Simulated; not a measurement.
# WSe: energy against volume, part 2 of 3

Aim, for WSe: follow energy and moments against volume.

DFT PBEsol, scalar-relativistic, plane waves, PAW.

### 4 V/V0 = 1.2, start: large parallel starting moments

Input file input.yaml:

```yaml
crystal:
  lattice:
    - [0.0, 2.9672980552, 2.9672980552]
    - [2.9672980552, 0.0, 2.9672980552]
    - [2.9672980552, 2.9672980552, 0.0]
  atoms:
    - { symbol: W, position: [0.0, 0.0, 0.0], spin: 2.5 }
    - { symbol: Se, position: [0.25, 0.25, 0.25] }
basis:
  ecutwfc: 420
kpoints:
  mp_grid: { grid: [14, 14, 14] }
hamiltonian:
  xc: pbesol
scf:
  occupations: { method: gaussian, width: 0.1 }
  lower_state_search: "off"
output:
  forces: true
  stress: true
  eigenvalues: true
  populations: true
  write_density: true
  write_potential: true
  elf: true
  volumetric_format: npy
magnetization:
  spin_polarized: true
```

Started as:

```bash
$ dft run input.yaml --threads 1 --pin off --max-ram 2560MiB --backend cpu --events-out ev --progress --plain --runs-dir out
```

Standard output:

```text
Warning: RAYON_NUM_THREADS=1 ignored (pool sized by the plan → 1); use --threads N
Engine: dft, x86_64-unknown-linux-gnu
Pseudopotentials: kind: paw
Pseudopotential: W, paw, valence charge 14, recommended cutoff 420 eV (normal), W.paw
Pseudopotential: Se, paw, valence charge 16, recommended cutoff 420 eV (normal), Se.paw
Functional definition: PBEsol
  exchange = pbesol_x
  correlation = pbesol_c
Crystal: 2 atoms, lattice volume = 52.253 Å³
Basis set: ecut = 420 eV, 965 PW (Γ), exchange–correlation on 60×60×60 points (8 copies of the dense FFT grid, shifted against one another)
Bands: 21, of which v1, the nominal top of the filled ones, is band 15 counted from 1 (14 counted from 0)
Symmetry: 24 space group operations
Space group: F-43m (ITA 216), of the structure as read, at distance tolerance 3.7e-5 Å
Magnetic group: BNS 216.74 (UNI 1576), of the structure as read, at distance tolerance 3.7e-5 Å
k-points: 104 of 2744 (time reversal used)
Non-local potential: W, projectors of the file, l = 0: 3, l = 1: 2, l = 2: 2, l = 3: 1
Non-local potential: Se, projectors of the file, l = 0: 2, l = 1: 2, l = 2: 3, l = 3: 1
PAW form: soft (Blöchl's): semilocal exchange-correlation on the pseudo side does not see the compensation charge
PAW frozen core: W, regenerated for the run's functional, and the local potential with it (the file was generated under x = pbe(κ = 0.804, μ = 0.2195149727645171), c = pbe(β = 0.06672455060314922))
PAW frozen core: Se, regenerated for the run's functional, and the local potential with it (the file was generated under x = pbe(κ = 0.804, μ = 0.2195149727645171), c = pbe(β = 0.06672455060314922))
PAW one-centre angular grid: W, 590 points (default); XC on 64 Gauss nodes
PAW one-centre angular grid: Se, 590 points (default); XC on 64 Gauss nodes
Initial density: superposition of atomic densities (chi_scale 0.1, normalization cell)
Starting moments: Σ|m| = 2.5 μB on 1 of 2 sites
Initial wavefunctions: pseudopotential atomic-orbital guess
Functional: x = pbesol(κ = 0.804, μ = 0.12345679012345678), c = pbesol(β = 0.046)
iter 1 solved again at ethr=9.06e-4 eV; its pass at ethr=3.10e-3 eV (dr2=2.72e-1 eV) is discarded
SCF iter   1: F=—  HF=-15677.984137 eV  |F-HF|=—  |Δ(HF+E_count)|=         —  Δρ=4.91e-2 (↑4.91e-2 ↓4.72e-2)  dr2=2.73e-1  dr2_m=1.01e0  M=1.526 μB ∫|m|=1.617 μB  β_m=0.30  ethr=9.06e-4  ⟨swp⟩=1.0  Hψ=26990  notcnv=0
preconditioner: auto → Kerker (q_TF=auto, 2.487 Å⁻¹)  [metal: Δε(μ)=0.007 eV  Ē_g=8.767 eV  σ=0.100 eV  W_gap=0.04  n_scr=14 (ndim 8)  ℏωp=17.8 eV  f_vac=0.010  D(μ)=2.19/eV (n_scr^D=14)]
spin=Collinear: Kerker preconditioning applied to the charge; magnetization (m = ρ↑ − ρ↓) channel mixes plain (no charge-response kernel on spin).
SCF iter   2: F=—  HF=-15678.114685 eV  |F-HF|=—  |Δ(HF+E_count)|=   1.31e-1  Δρ=3.55e-2 (↑3.55e-2 ↓3.43e-2)  dr2=1.70e-1  dr2_m=5.24e-1  M=1.503 μB ∫|m|=1.593 μB  β_m=0.30  ethr=9.06e-4  ⟨swp⟩=1.5  Hψ=5008  notcnv=0
SCF iter   3: F=—  HF=-15678.160904 eV  |F-HF|=—  |Δ(HF+E_count)|=   4.62e-2  Δρ=2.45e-2 (↑2.28e-2 ↓2.45e-2)  dr2=6.36e-3  dr2_m=2.67e-1  M=1.485 μB ∫|m|=1.574 μB  β_m=0.30  ethr=5.67e-4  ⟨swp⟩=2.7  Hψ=6703  notcnv=0
SCF iter   4: F=—  HF=-15678.202282 eV  |F-HF|=—  |Δ(HF+E_count)|=   4.14e-2  Δρ=1.77e-2 (↑1.68e-2 ↓1.77e-2)  dr2=3.40e-3  dr2_m=1.41e-1  M=1.470 μB ∫|m|=1.557 μB  β_m=0.30  ethr=2.12e-5  ⟨swp⟩=2.4  Hψ=6822  notcnv=0
SCF iter   5: F=—  HF=-15678.225062 eV  |F-HF|=—  |Δ(HF+E_count)|=   2.28e-2  Δρ=1.27e-2 (↑1.27e-2 ↓1.24e-2)  dr2=8.04e-4  dr2_m=7.52e-2  M=1.458 μB ∫|m|=1.544 μB  β_m=0.30  ethr=1.13e-5  ⟨swp⟩=2.2  Hψ=6342  notcnv=0
SCF iter   6: F=—  HF=-15678.237423 eV  |F-HF|=—  |Δ(HF+E_count)|=   1.24e-2  Δρ=9.31e-3 (↑9.31e-3 ↓8.96e-3)  dr2=1.02e-4  dr2_m=3.99e-2  M=1.447 μB ∫|m|=1.533 μB  β_m=0.30  ethr=2.68e-6  ⟨swp⟩=2.0  Hψ=6238  notcnv=0
SCF iter   7: F=—  HF=-15678.244151 eV  |F-HF|=—  |Δ(HF+E_count)|=   6.73e-3  Δρ=6.72e-3 (↑6.72e-3 ↓6.60e-3)  dr2=3.84e-5  dr2_m=2.12e-2  M=1.439 μB ∫|m|=1.524 μB  β_m=0.30  ethr=3.39e-7  ⟨swp⟩=2.0  Hψ=7600  notcnv=0
Mixer restart at iter 7: flushing history
spin-set hold released at iteration 7 (site moments contracting): the magnetisation degrees of freedom join the quasi-Newton model from the next iteration; the mixer history was flushed
SCF iter   8: F=—  HF=-15678.247864 eV  |F-HF|=—  |Δ(HF+E_count)|=   3.71e-3  Δρ=4.93e-3 (↑4.93e-3 ↓4.82e-3)  dr2=2.52e-5  dr2_m=1.14e-2  M=1.433 μB ∫|m|=1.517 μB  β_m=0.65  ethr=1.28e-7  ⟨swp⟩=2.0  Hψ=7545  notcnv=0  defer=1
SCF iter   9: F=—  HF=-15678.252611 eV  |F-HF|=—  |Δ(HF+E_count)|=   4.75e-3  Δρ=2.70e-4 (↑2.70e-4 ↓2.69e-4)  dr2=3.29e-6  dr2_m=3.42e-5  M=1.412 μB ∫|m|=1.493 μB  β_m=0.82  ethr=8.40e-8  ⟨swp⟩=3.0  Hψ=9417  notcnv=0  defer=1
SCF iter  10: F=—  HF=-15678.252669 eV  |F-HF|=—  |Δ(HF+E_count)|=   5.82e-5  Δρ=1.17e-4 (↑1.17e-4 ↓1.13e-4)  dr2=1.29e-6  dr2_m=6.12e-6  M=1.409 μB ∫|m|=1.489 μB  β_m=0.91  ethr=1.10e-8  ⟨swp⟩=2.0  Hψ=7622  notcnv=0  defer=1
SCF iter  11: F=—  HF=-15678.252683 eV  |F-HF|=—  |Δ(HF+E_count)|=   1.37e-5  Δρ=2.06e-5 (↑1.08e-5 ↓2.06e-5)  dr2=3.17e-7  dr2_m=9.00e-8  M=1.407 μB ∫|m|=1.485 μB  β_m=0.85  ethr=4.29e-9  ⟨swp⟩=2.2  Hψ=7525  notcnv=0  defer=1
SCF iter  12: F=—  HF=-15678.252683 eV  |F-HF|=—  |Δ(HF+E_count)|=   4.51e-8  Δρ=1.03e-5 (↑8.36e-6 ↓1.03e-5)  dr2=1.01e-7  dr2_m=2.89e-8  M=1.406 μB ∫|m|=1.485 μB  β_m=0.92  ethr=3.33e-10  ⟨swp⟩=9.7  Hψ=30010  notcnv=0
iter 13 did not close the SCF: its close was put off for a magnetic moment that had not settled (scf_convergence_deferred on its scf_iter line)
SCF iter  13: F=-15678.252683 eV  HF=-15678.252683 eV  |F-HF|=9.64e-9  |Δ(HF+E_count)|=   1.15e-7  Δρ=2.93e-6 (↑2.06e-6 ↓2.93e-6)  dr2=1.72e-8  dr2_m=1.19e-9  M=1.406 μB ∫|m|=1.485 μB  β_m=0.96  ethr=3.33e-10  ⟨swp⟩=7.9  Hψ=23166  notcnv=0
SCF iter  14: F=-15678.252683 eV  HF=-15678.252683 eV  |F-HF|=1.08e-9  |Δ(HF+E_count)|=   1.32e-8  Δρ=8.33e-7 (↑7.15e-7 ↓8.33e-7)  dr2=1.54e-9  dr2_m=1.00e-10  M=1.406 μB ∫|m|=1.485 μB  ethr=5.72e-11  ⟨swp⟩=5.0  Hψ=22982  notcnv=0
SCF 1 converged in 14 iterations: F = -15678.252683 eV  dr2 = 1.54e-9
SCF converged after 14 iterations
Magnetization: 1.4061 μB (15.7031 up, 14.2969 down)
Absolute magnetization: 1.4805 μB (∫|ρ↑−ρ↓|, with the PAW one-centre terms)
Spin contamination: 0.0106 ħ² per cell (⟨S²⟩ above its minimum at these occupations)
Per-site moments (μB) at R_I (Å): [(0.925716995090531, 1.0600241422663859), (-0.020755118193220696, 1.0600241422663859)]
Free energy (F): -15678.252683 eV
Harris-Foulkes:  -15678.252683 eV  (|F-HF|=1.08e-9)
Internal energy: -15678.240859 eV  (E = F + TS)
E sigma→0 (E₀):  -15678.246771 eV
Entropy (-TS):   -0.011824 eV (-5.912 meV/atom)
Fermi energy:    10.283133 eV
--- Per-component energies (eV) ---
  E_band       = -620.550781
  E_kinetic    = 563.393140
  E_local      = -3720.873624  (includes V_loc(G=0)·N_el)
  E_nonlocal   = -584.542644
  E_hartree    = 1682.715071
  E_xc         = -363.488830
  E_vxc        = -330.305582  (∫ρ·V_xc dr)
  E_paw        = -10306.638112  (= ΣΔE_a)
  E_vpaw       = 86.349177  (= ΣTr[D̂ρ^β])
  E_aug_tail   = -0.000677  (compensation charges beyond the density's cutoff)
  E_ewald      = -2950.035426
  E_core_change = 1.230243  (= ΣΔE_core)
  E_smearing   = -0.011824  (= −TS)
  E_closure    = 0.000000  (closes the sum)
  Σ components = -15678.252683   (vs F -15678.252683, Δ=0.00e0)
--- Forces (eV/Å), atoms counted from 1 ---
  atom   1  W     -0.00000000     0.00000000     0.00000000
  atom   2  Se    -0.00000000     0.00000000     0.00000000
  max |Σ_I F_I| component: 1.16e-16 eV/Å
--- Stress (GPa, compression-positive) ---
      -14.781049       0.000000       0.000000
        0.000000     -14.781049      -0.000000
        0.000000      -0.000000     -14.781049
  P = ⅓ Tr σ = -14.7810 GPa (-147.810 kbar)
--- Band table (eV; the first three rows and the last of 208) ---
  k-point 0 ↑: bands = ["-64.1405", "-38.6702", "-38.6702", "-38.6702", "-38.6618", "-38.6618", "-28.4600", "-28.4600", "-28.4600", "-4.4876", "5.3957", "5.3957", "5.3957", "9.3398", "9.3398", "9.9759", "13.8737", "13.8737", "13.8737", "16.4888", "16.4888"]
  k-point 1 ↑: bands = ["-64.1405", "-38.6702", "-38.6702", "-38.6701", "-38.6618", "-38.6618", "-28.4612", "-28.4602", "-28.4602", "-4.4604", "5.3024", "5.4137", "5.4137", "9.3238", "9.3238", "10.1642", "13.6427", "13.8248", "13.8248", "16.2735", "16.5545"]
  k-point 2 ↑: bands = ["-64.1405", "-38.6701", "-38.6701", "-38.6699", "-38.6618", "-38.6618", "-28.4644", "-28.4607", "-28.4607", "-4.3835", "5.0760", "5.4628", "5.4628", "9.2922", "9.2922", "10.6523", "13.0102", "13.6555", "13.6555", "15.9084", "16.7605"]
  k-point 103 ↓: bands = ["-63.6507", "-38.6758", "-38.6757", "-38.6750", "-38.6691", "-38.6690", "-27.8211", "-27.8124", "-27.8092", "-3.6962", "4.8802", "5.4302", "6.3590", "9.0296", "10.0125", "10.9633", "11.5006", "12.5445", "16.3463", "16.6675", "17.6082"]
--- Löwdin populations: 2 sites ---
  site symbol       q [e]    m [muB]
     0      W     13.7170     1.4255
     1     Se     16.0680    -0.0573
  spilling = 0.007167 (of n_electrons = 30.000000)
```

Run time: 19 s. Hardware: 1 thread of Intel Xeon 6975P-C (Granite Rapids), shared host; peak memory 0.54 GiB.

Per atom:

| atom | moment in the atom's sphere (μB) | Löwdin electrons |
| --- | --- | --- |
| W1 | 0.93 | 13.72 |
| Se2 | -0.02 | 16.07 |

The Löwdin counts miss 0.22 of the 30 electrons, which the atomic orbitals do not span, so they are no charges.

Axes a, b and c in the maps are those of this run's conventional cell (a, b, c = 5.935, 5.935, 5.935 Å).

Density in a lattice plane of the grid's cell (edges 5.93 and 5.93 Å, at 0.000 of the third edge), which holds W.

Values in e/Å³, 12 rows by 12 columns:
```
4.67 2.68 0.43 0.14 0.06 0.03 0.02 0.03 0.06 0.14 0.42 2.69
0.73 0.43 0.22 0.14 0.09 0.06 0.05 0.06 0.09 0.14 0.22 0.42
0.15 0.14 0.14 0.15 0.14 0.14 0.15 0.14 0.14 0.15 0.14 0.14
0.05 0.06 0.09 0.14 0.22 0.43 0.73 0.42 0.22 0.14 0.09 0.06
0.02 0.03 0.06 0.14 0.43 2.68 4.67 2.69 0.42 0.14 0.06 0.03
0.02 0.02 0.05 0.15 0.73 4.67 3.58 4.67 0.73 0.15 0.05 0.02
0.02 0.03 0.06 0.14 0.42 2.69 4.67 2.68 0.43 0.14 0.06 0.03
0.05 0.06 0.09 0.14 0.22 0.42 0.73 0.43 0.22 0.14 0.09 0.06
0.15 0.14 0.14 0.15 0.14 0.14 0.15 0.14 0.14 0.15 0.14 0.14
0.73 0.42 0.22 0.14 0.09 0.06 0.05 0.06 0.09 0.14 0.22 0.43
4.67 2.69 0.42 0.14 0.06 0.03 0.02 0.03 0.06 0.14 0.43 2.68
3.58 4.67 0.73 0.15 0.05 0.02 0.02 0.02 0.05 0.15 0.73 4.67
```
Columns run along the first of these edges and rows up along the second, over one cell in 12 and 12 even steps from the bottom left corner. Atoms in the plane (fractional): W at (0.00, 0.00), W at (0.50, 0.50).

ELF in the same plane.

Values, 12 rows by 12 columns:
```
0.66 0.62 0.25 0.25 0.14 0.05 0.02 0.05 0.14 0.25 0.25 0.62
0.45 0.25 0.26 0.34 0.24 0.14 0.10 0.14 0.24 0.34 0.26 0.25
0.26 0.25 0.34 0.41 0.34 0.25 0.26 0.25 0.34 0.41 0.34 0.25
0.10 0.14 0.24 0.34 0.26 0.25 0.45 0.25 0.26 0.34 0.24 0.14
0.02 0.05 0.14 0.25 0.25 0.62 0.66 0.62 0.25 0.25 0.14 0.05
0.01 0.02 0.10 0.26 0.45 0.66 0.00 0.66 0.45 0.26 0.10 0.02
0.02 0.05 0.14 0.25 0.25 0.62 0.66 0.62 0.25 0.25 0.14 0.05
0.10 0.14 0.24 0.34 0.26 0.25 0.45 0.25 0.26 0.34 0.24 0.14
0.26 0.25 0.34 0.41 0.34 0.25 0.26 0.25 0.34 0.41 0.34 0.25
0.45 0.25 0.26 0.34 0.24 0.14 0.10 0.14 0.24 0.34 0.26 0.25
0.66 0.62 0.25 0.25 0.14 0.05 0.02 0.05 0.14 0.25 0.25 0.62
0.00 0.66 0.45 0.26 0.10 0.02 0.01 0.02 0.10 0.26 0.45 0.66
```
Columns run along the first of these edges and rows up along the second, over one cell in 12 and 12 even steps from the bottom left corner. Atoms in the plane (fractional): W at (0.00, 0.00), W at (0.50, 0.50).

Both are smooth fields of the valence electrons: close to the nuclei they are not physical.

Spin density (up less down) in a lattice plane of the grid's cell (edges 5.93 and 5.93 Å, at 0.000 of the third edge), which holds W.

Ten even steps from '0' (0.00 e/Å³) to '9' (0.40 e/Å³):
```
545632000000000000023654
974211000000000000011237
752100000000000000000125
321000000000000000000012
110000000001110000000001
000000000012321000000000
000000000125752100000000
000000011247973211000000
000000023654545632000000
000000125984348952100000
000000023654545632000000
000000011237974211000000
000000000125752100000000
000000000012321000000000
110000000001110000000001
321000000000000000000012
752100000000000000000125
973211000000000000011247
545632000000000000023654
348952100000000000125984
```
Columns run along the first of these edges and rows up along the second, over one cell in 24 and 20 even steps from the bottom left corner. Atoms in the plane (fractional): W at (0.00, 0.00), W at (0.50, 0.50).

Maxima of ELF outside the ion cores: 0.81 on the Se–W line, 0.9 Å from Se.

Read-out: -7839.1234 eV/atom at zero smearing, pressure -14.78 GPa and no gap on the mesh. Site moments in spheres: W +0.93 μB; cell moment 1.41 μB.

(Part 2 of 3 ends here.)
